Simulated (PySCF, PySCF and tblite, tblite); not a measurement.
# C7H10Cl+: a path driven as rotation about a bond, and NMR exchange, part 2 of 2

PySCF and tblite. Atoms count from 0. The steps go on from the part before.

## 9. The path in numbers

Job settings and geometry (Å):

```
{"job": {"smiles": "C=CC[C+](C)C(=C)Cl", "charge": 1, "mult": 1, "motion": "rotation", "what": "allyl or dienyl ion", "atoms": [5, 3], "drives": [{"terms": [["t", [6, 5, 3, 2], 0.25], ["t", [6, 5, 3, 4], 0.25], ["t", [7, 5, 3, 2], 0.25], ["t", [7, 5, 3, 4], 0.25]], "by": 180, "n": 12}], "study": "path", "level": {"kind": "nmr", "xc": "PBE0", "basis": "pcSseg-1"}, "fields": [100, 270, 600], "first": 0, "seed": 157, "kind": "path"}, "charge": 1, "multiplicity": 1}
C      2.201812     0.134875     0.060775
C      1.342092    -0.715879    -0.487079
C      0.120311    -0.267326    -1.304035
C     -0.643799    -0.269639    -0.067343
C     -1.235810    -1.516112     0.417032
C     -0.815028     0.932161     0.718075
C     -0.751379     2.176910     0.213297
Cl    -1.208201     0.717931     2.400259
H      3.120754    -0.210799     0.505473
H      2.042656     1.202117     0.060803
H      1.486384    -1.784277    -0.428963
H     -0.162485    -1.026146    -2.027681
H      0.288517     0.693482    -1.776712
H     -1.049375    -2.360732    -0.240161
H     -2.317614    -1.365311     0.499470
H     -0.916414    -1.744345     1.436278
H     -0.939530     3.034100     0.838134
H     -0.571649     2.375309    -0.829278
```

Output:

```text
stationary points (kcal/mol above the start)
  n  kind          group   xTB      DFT    lowest mode
  0  minimum      C1       0.00     0.00      36.0
  1  saddle       C1       1.00     3.44     -75.7
  2  minimum      C1     -18.73     4.80      76.5

GFN2-xTB energies: T/K, barrier G, reaction G (kcal/mol), k forward, k back (1/s)
 150.00     1.68   -15.50   1.12e+10   2.87e-13
 200.00     1.86   -15.27   3.83e+10   7.86e-07
 250.00     2.06   -15.00   8.19e+10    0.00626
 298.15     2.26   -14.72   1.36e+11       2.19
 350.00     2.49   -14.40   2.04e+11        207
 400.00     2.71   -14.08   2.76e+11   5.59e+03
 500.00     3.17   -13.41    4.3e+11   5.93e+05

PBE0/pcSseg-1 + D3(BJ) energies: T/K, barrier G, reaction G (kcal/mol), k forward, k back (1/s)
 150.00     4.12     8.03   3.07e+06   1.52e+18
 200.00     4.31     8.26   8.18e+07   8.67e+16
 250.00     4.51     8.53   5.98e+08    1.7e+16
 298.15     4.71     8.81    2.2e+09   6.28e+15
 350.00     4.93     9.13   6.07e+09   3.04e+15
 400.00     5.15     9.45   1.27e+10   1.86e+15
 500.00     5.61    10.12   3.68e+10   9.77e+14
```

Barriers by level (kcal/mol; entropies in cal/(mol K)). Zero-point and thermal terms come from xTB in every row. ΔG‡ leaves symmetry out; the rate counts one path; effective ΔG‡, where given, is the barrier that would give that rate by Eyring's equation alone:

| level | ΔE‡ | with zero-point | ΔH‡ | ΔS‡ | ΔG‡ (298 K) | ΔE of reaction | k at 298 K (1/s) | effective ΔG‡ |
| --- | --- | --- | --- | --- | --- | --- | --- | --- |
| GFN2-xTB | 1.00 | 1.30 | 0.59 | -5.6 | 2.26 | -18.73 | 1.4e+11 | 2.26 |
| PBE0/pcSseg-1 + D3(BJ) | 3.44 | 3.75 | 3.03 | -5.6 | 4.71 | 4.80 | – | – |

Where the barrier is not positive, the rates in the log have no meaning.

## 10. Shieldings, start: PBE0/pcSseg-1 in tetrahydrofuran

Job settings and geometry (Å):

```
{"job": {"kind": "nmr", "xc": "PBE0", "basis": "pcSseg-1", "solvent": "tetrahydrofuran", "pop": false}, "charge": 1, "multiplicity": 1}
C      2.201812     0.134875     0.060775
C      1.342092    -0.715879    -0.487079
C      0.120311    -0.267326    -1.304035
C     -0.643799    -0.269639    -0.067343
C     -1.235810    -1.516112     0.417032
C     -0.815028     0.932161     0.718075
C     -0.751379     2.176910     0.213297
Cl    -1.208201     0.717931     2.400259
H      3.120754    -0.210799     0.505473
H      2.042656     1.202117     0.060803
H      1.486384    -1.784277    -0.428963
H     -0.162485    -1.026146    -2.027681
H      0.288517     0.693482    -1.776712
H     -1.049375    -2.360732    -0.240161
H     -2.317614    -1.365311     0.499470
H     -0.916414    -1.744345     1.436278
H     -0.939530     3.034100     0.838134
H     -0.571649     2.375309    -0.829278
```

Output:

```text
coarse grid: 15432 points
cycle   1  E = -732.0510048610  dE =  1.214e+00  |g| = 4.367e-01  |ddm| = 3.865e+00
cycle   2  E = -731.9793188547  dE =  7.169e-02  |g| = 6.991e-01  |ddm| = 1.173e+00
cycle   3  E = -732.0996983869  dE = -1.204e-01  |g| = 7.769e-02  |ddm| = 7.081e-01
cycle   4  E = -732.1010101750  dE = -1.312e-03  |g| = 3.687e-02  |ddm| = 9.496e-02
cycle   5  E = -732.1013460218  dE = -3.358e-04  |g| = 8.808e-03  |ddm| = 3.582e-02
cycle   6  E = -732.1013652064  dE = -1.918e-05  |g| = 2.774e-03  |ddm| = 1.067e-02
cycle   7  E = -732.1013671982  dE = -1.992e-06  |g| = 5.504e-04  |ddm| = 2.876e-03
final grid: 143928 points
cycle   8  E = -732.1490904862  dE = -5.320e-05  |g| = 7.863e-03  |ddm| = 4.103e-02
cycle   9  E = -732.1490910203  dE = -5.341e-07  |g| = 7.573e-03  |ddm| = 1.442e-02
cycle  10  E = -732.1491058452  dE = -1.482e-05  |g| = 1.029e-03  |ddm| = 7.838e-03
cycle  11  E = -732.1491060394  dE = -1.942e-07  |g| = 3.997e-04  |ddm| = 1.328e-03
cycle  12  E = -732.1491060787  dE = -3.933e-08  |g| = 9.304e-05  |ddm| = 3.675e-04
cycle  13  E = -732.1491060808  dE = -2.022e-09  |g| = 2.809e-05  |ddm| = 1.109e-04
cycle  14  E = -732.1491060810  dE = -1.894e-10  |g| = 8.174e-06  |ddm| = 2.765e-05
converged SCF energy = -732.1491060810

GIAO shielding tensors (ppm)
atom      isotropic    diamagn.    paramagn.     s11        s22        s33       span
  0 C        5.884     255.752    -249.868   -128.300    -23.829    169.781    298.081
  1 C       66.544     262.236    -195.692    -40.949     93.672    146.910    187.860
  2 C      126.283     251.555    -125.272     92.139    132.284    154.425     62.285
  3 C      -29.002     261.747    -290.749   -139.812    -91.082    143.889    283.701
  4 C      150.170     246.990     -96.820    129.583    152.471    168.457     38.875
  5 C       32.978     256.922    -223.944    -67.976     61.667    105.243    173.219
  6 C       24.055     253.182    -229.127    -76.736     -7.113    156.014    232.750
  7 Cl     665.852    1147.171    -481.319    440.238    599.986    957.332    517.095
  8 H       23.624      28.435      -4.811     19.122     24.392     27.359      8.237
  9 H       24.871      31.619      -6.747     18.545     25.663     30.406     11.861
 10 H       26.131      32.356      -6.225     23.084     27.034     28.274      5.190
 11 H       26.796      30.252      -3.457     23.552     25.467     31.368      7.817
 12 H       26.868      32.311      -5.443     23.482     25.757     31.364      7.882
 13 H       28.613      29.107      -0.494     24.218     28.139     33.483      9.265
 14 H       28.463      26.918       1.545     23.862     27.148     34.380     10.518
 15 H       27.881      28.346      -0.464     23.529     28.338     31.777      8.248
 16 H       24.027      28.275      -4.248     20.695     22.620     28.766      8.070
 17 H       23.657      30.992      -7.335     19.643     22.899     28.428      8.785
```

Run time: 28 s. Hardware: 1 thread of INTEL XEON PLATINUM 8581C at 2.30GHz, shared host; peak memory 1.1 GiB.

Key values: HOMO -8.81 eV, LUMO -4.49 eV.

## 11. Single-point energy, saddle of leg 1: PBE0/pcSseg-1 in tetrahydrofuran

Job settings and geometry (Å):

```
{"job": {"kind": "sp", "xc": "PBE0", "basis": "pcSseg-1", "solvent": "tetrahydrofuran", "pop": false}, "charge": 1, "multiplicity": 1}
C      2.117696     0.024299     0.280301
C      1.211858    -0.764532    -0.350781
C      0.236020    -0.229282    -1.426149
C     -0.406545    -0.257849    -0.129755
C     -1.243430    -1.399702     0.322134
C     -0.522122     0.988582     0.664713
C     -1.124575     2.082923     0.221396
Cl     0.184052     0.886916     2.254965
H      2.928526    -0.404643     0.849506
H      2.096946     1.100426     0.199824
H      1.305271    -1.840024    -0.283698
H     -0.035841    -0.973182    -2.163853
H      0.511235     0.731178    -1.840886
H     -1.095433    -2.289848    -0.283410
H     -2.290447    -1.099096     0.235335
H     -1.070351    -1.630583     1.372312
H     -1.248667     2.952097     0.843209
H     -1.554192     2.122319    -0.765161
```

Output:

```text
coarse grid: 15432 points
cycle   1  E = -732.0521483484  dE =  1.292e+00  |g| = 4.105e-01  |ddm| = 3.846e+00
cycle   2  E = -732.0043598831  dE =  4.779e-02  |g| = 6.178e-01  |ddm| = 1.039e+00
cycle   3  E = -732.0935257818  dE = -8.917e-02  |g| = 7.991e-02  |ddm| = 6.241e-01
cycle   4  E = -732.0948897469  dE = -1.364e-03  |g| = 3.666e-02  |ddm| = 9.992e-02
cycle   5  E = -732.0952146656  dE = -3.249e-04  |g| = 9.955e-03  |ddm| = 3.888e-02
cycle   6  E = -732.0952381602  dE = -2.349e-05  |g| = 3.389e-03  |ddm| = 1.113e-02
cycle   7  E = -732.0952409206  dE = -2.760e-06  |g| = 6.812e-04  |ddm| = 3.104e-03
final grid: 143928 points
cycle   8  E = -732.1433160426  dE = -5.954e-05  |g| = 7.722e-03  |ddm| = 4.579e-02
cycle   9  E = -732.1433158108  dE =  2.317e-07  |g| = 7.599e-03  |ddm| = 1.464e-02
cycle  10  E = -732.1433304218  dE = -1.461e-05  |g| = 1.590e-03  |ddm| = 8.462e-03
cycle  11  E = -732.1433309733  dE = -5.515e-07  |g| = 4.507e-04  |ddm| = 1.903e-03
cycle  12  E = -732.1433310226  dE = -4.934e-08  |g| = 7.983e-05  |ddm| = 4.023e-04
cycle  13  E = -732.1433310240  dE = -1.428e-09  |g| = 2.382e-05  |ddm| = 1.155e-04
cycle  14  E = -732.1433310242  dE = -1.426e-10  |g| = 7.202e-06  |ddm| = 2.644e-05
converged SCF energy = -732.1433310242
```

Run time: 14 s. Hardware: 1 thread of INTEL XEON PLATINUM 8581C at 2.30GHz, shared host; peak memory 0.71 GiB.

This run: HOMO -8.72 eV, LUMO -4.25 eV.

## 12. Shieldings, end: PBE0/pcSseg-1 in tetrahydrofuran

Job settings and geometry (Å):

```
{"job": {"kind": "nmr", "xc": "PBE0", "basis": "pcSseg-1", "solvent": "tetrahydrofuran", "pop": false}, "charge": 1, "multiplicity": 1}
C      2.106702     0.195358     0.480856
C      1.134868    -0.752327    -0.167778
C      0.501728    -0.338899    -1.458559
C     -0.298055    -0.267457    -0.174431
C     -1.460972    -1.203339     0.048545
C     -0.427354     1.072542     0.421930
C     -1.476578     1.779631     0.776504
Cl     1.217246     1.744486     0.667846
H      2.408818    -0.129854     1.477135
H      2.984054     0.407457    -0.131663
H      1.340721    -1.797283     0.014813
H      0.228264    -1.111120    -2.159686
H      0.820701     0.578150    -1.930396
H     -1.215154    -2.193340    -0.323670
H     -2.340296    -0.851231    -0.484983
H     -1.699531    -1.278993     1.106578
H     -1.412809     2.757567     1.218912
H     -2.465042     1.385780     0.612479
```

Output:

```text
coarse grid: 15432 points
cycle   1  E = -732.0346903546  dE =  1.589e+00  |g| = 4.745e-01  |ddm| = 3.966e+00
cycle   2  E = -731.9943122561  dE =  4.038e-02  |g| = 6.336e-01  |ddm| = 1.170e+00
cycle   3  E = -732.0914023785  dE = -9.709e-02  |g| = 8.915e-02  |ddm| = 6.557e-01
cycle   4  E = -732.0930305878  dE = -1.628e-03  |g| = 4.134e-02  |ddm| = 1.120e-01
cycle   5  E = -732.0934391799  dE = -4.086e-04  |g| = 6.258e-03  |ddm| = 4.272e-02
cycle   6  E = -732.0934470236  dE = -7.844e-06  |g| = 2.288e-03  |ddm| = 7.675e-03
final grid: 143928 points
cycle   7  E = -732.1407239356  dE = -4.877e-05  |g| = 8.902e-03  |ddm| = 4.411e-02
cycle   8  E = -732.1407151777  dE =  8.758e-06  |g| = 1.055e-02  |ddm| = 2.083e-02
cycle   9  E = -732.1407433366  dE = -2.816e-05  |g| = 1.824e-03  |ddm| = 1.219e-02
cycle  10  E = -732.1407440363  dE = -6.997e-07  |g| = 4.458e-04  |ddm| = 1.811e-03
cycle  11  E = -732.1407440817  dE = -4.538e-08  |g| = 9.859e-05  |ddm| = 4.219e-04
cycle  12  E = -732.1407440839  dE = -2.230e-09  |g| = 2.322e-05  |ddm| = 1.284e-04
cycle  13  E = -732.1407440840  dE = -1.260e-10  |g| = 4.736e-06  |ddm| = 2.589e-05
converged SCF energy = -732.1407440840

GIAO shielding tensors (ppm)
atom      isotropic    diamagn.    paramagn.     s11        s22        s33       span
  0 C      113.442     249.712    -136.269     62.943    111.172    166.213    103.270
  1 C      149.369     254.442    -105.073     93.845    161.190    193.072     99.227
  2 C      166.163     252.667     -86.503    141.218    168.625    188.647     47.429
  3 C      149.587     252.206    -102.618    104.713    140.712    203.337     98.624
  4 C      167.696     243.246     -75.551    150.587    161.820    190.679     40.092
  5 C       23.269     261.973    -238.703    -69.253     30.274    108.787    178.040
  6 C       66.092     251.776    -185.684    -42.319     68.358    172.237    214.556
  7 Cl     596.267    1146.610    -550.343    263.879    576.553    948.370    684.491
  8 H       26.270      28.022      -1.752     20.795     24.487     33.529     12.735
  9 H       26.451      26.988      -0.537     21.298     24.440     33.617     12.319
 10 H       29.025      31.771      -2.746     22.282     26.443     38.349     16.067
 11 H       30.089      31.666      -1.577     24.323     26.493     39.450     15.127
 12 H       30.585      31.423      -0.838     24.271     30.035     37.448     13.178
 13 H       30.410      29.251       1.159     24.636     28.359     38.235     13.600
 14 H       29.629      29.011       0.619     25.117     26.693     37.078     11.961
 15 H       29.882      29.337       0.545     25.255     27.228     37.162     11.907
 16 H       25.287      27.656      -2.369     21.644     22.913     31.303      9.659
 17 H       25.045      30.034      -4.989     21.801     22.863     30.470      8.669
```

Run time: 27 s. Hardware: 1 thread of INTEL XEON PLATINUM 8581C at 2.30GHz, shared host; peak memory 1.1 GiB.

In short: HOMO -8.56 eV, LUMO -2.03 eV.

## 13. Second level: PBE0/pcSseg-1 + D3(BJ), IEF-PCM tetrahydrofuran

Job settings and geometry (Å):

```
{"job": {"smiles": "C=CC[C+](C)C(=C)Cl", "charge": 1, "mult": 1, "motion": "rotation", "what": "allyl or dienyl ion", "atoms": [5, 3], "drives": [{"terms": [["t", [6, 5, 3, 2], 0.25], ["t", [6, 5, 3, 4], 0.25], ["t", [7, 5, 3, 2], 0.25], ["t", [7, 5, 3, 4], 0.25]], "by": 180, "n": 12}], "study": "path", "level": {"kind": "nmr", "xc": "PBE0", "basis": "pcSseg-1", "wide": true, "solvent": "tetrahydrofuran"}, "fields": [100, 270, 600], "first": 0, "seed": 157, "kind": "pathvar"}, "charge": 1, "multiplicity": 1}
C      2.201812     0.134875     0.060775
C      1.342092    -0.715879    -0.487079
C      0.120311    -0.267326    -1.304035
C     -0.643799    -0.269639    -0.067343
C     -1.235810    -1.516112     0.417032
C     -0.815028     0.932161     0.718075
C     -0.751379     2.176910     0.213297
Cl    -1.208201     0.717931     2.400259
H      3.120754    -0.210799     0.505473
H      2.042656     1.202117     0.060803
H      1.486384    -1.784277    -0.428963
H     -0.162485    -1.026146    -2.027681
H      0.288517     0.693482    -1.776712
H     -1.049375    -2.360732    -0.240161
H     -2.317614    -1.365311     0.499470
H     -0.916414    -1.744345     1.436278
H     -0.939530     3.034100     0.838134
H     -0.571649     2.375309    -0.829278
```

Output:

```text
stationary points (kcal/mol above the start)
  n  kind          group   xTB      DFT    lowest mode
  0  minimum      C1       0.00     0.00      36.0
  1  saddle       C1       1.00     3.49     -75.7
  2  minimum      C1     -18.73     5.39      76.5

GFN2-xTB energies: T/K, barrier G, reaction G (kcal/mol), k forward, k back (1/s)
 150.00     1.68   -15.50   1.12e+10   2.87e-13
 200.00     1.86   -15.27   3.83e+10   7.86e-07
 250.00     2.06   -15.00   8.19e+10    0.00626
 298.15     2.26   -14.72   1.36e+11       2.19
 350.00     2.49   -14.40   2.04e+11        207
 400.00     2.71   -14.08   2.76e+11   5.59e+03
 500.00     3.17   -13.41    4.3e+11   5.93e+05

PBE0/pcSseg-1 + D3(BJ) energies: T/K, barrier G, reaction G (kcal/mol), k forward, k back (1/s)
 150.00     4.12     8.03   3.07e+06   1.52e+18
 200.00     4.31     8.26   8.18e+07   8.67e+16
 250.00     4.51     8.53   5.98e+08    1.7e+16
 298.15     4.71     8.81    2.2e+09   6.28e+15
 350.00     4.93     9.13   6.07e+09   3.04e+15
 400.00     5.15     9.45   1.27e+10   1.86e+15
 500.00     5.61    10.12   3.68e+10   9.77e+14

PBE0/pcSseg-1 + D3(BJ), IEF-PCM tetrahydrofuran energies: T/K, barrier G, reaction G (kcal/mol), k forward, k back (1/s)
 150.00     4.17     8.61   2.59e+06   9.19e+18
 200.00     4.36     8.85   7.19e+07   3.34e+17
 250.00     4.56     9.11    5.4e+08      5e+16
 298.15     4.76     9.39   2.02e+09   1.55e+16
 350.00     4.98     9.72   5.64e+09   6.58e+15
 400.00     5.20    10.04   1.19e+10   3.65e+15
 500.00     5.66    10.71   3.49e+10   1.68e+15
```

Barriers by level (kcal/mol; entropies in cal/(mol K)). Zero-point and thermal terms come from xTB in every row. ΔG‡ leaves symmetry out; the rate counts one path; effective ΔG‡, where given, is the barrier that would give that rate by Eyring's equation alone:

| level | ΔE‡ | with zero-point | ΔH‡ | ΔS‡ | ΔG‡ (298 K) | ΔE of reaction | k at 298 K (1/s) | effective ΔG‡ |
| --- | --- | --- | --- | --- | --- | --- | --- | --- |
| GFN2-xTB | 1.00 | 1.30 | 0.59 | -5.6 | 2.26 | -18.73 | 1.4e+11 | 2.26 |
| PBE0/pcSseg-1 + D3(BJ) | 3.44 | 3.75 | 3.03 | -5.6 | 4.71 | 4.80 | – | – |
| PBE0/pcSseg-1 + D3(BJ), IEF-PCM tetrahydrofuran | 3.49 | 3.80 | 3.08 | -5.6 | 4.76 | 5.39 | – | – |

Where the barrier is not positive, the rates in the log have no meaning.

## 14. Summary of results

This closing draws on all 2 parts.

| quantity | value |
| --- | --- |
| barrier (GFN2-xTB) | ΔE‡ 1.0 kcal/mol |
| xTB's saddle at PBE0/pcSseg-1 + D3(BJ) | 3.4 kcal/mol from the start, 3.8 with zero-point energy |

**Reading.** On the xTB geometries PBE0/pcSseg-1 + D3(BJ) finds no proper saddle: the saddle lies below the end, so these points are not stationary on its surface. No rate or coalescence follows from it. Bonds changed along the way.

Hardware for the timed runs behind this: one thread of Intel Xeon Platinum 8581C. The machines were shared with other jobs.
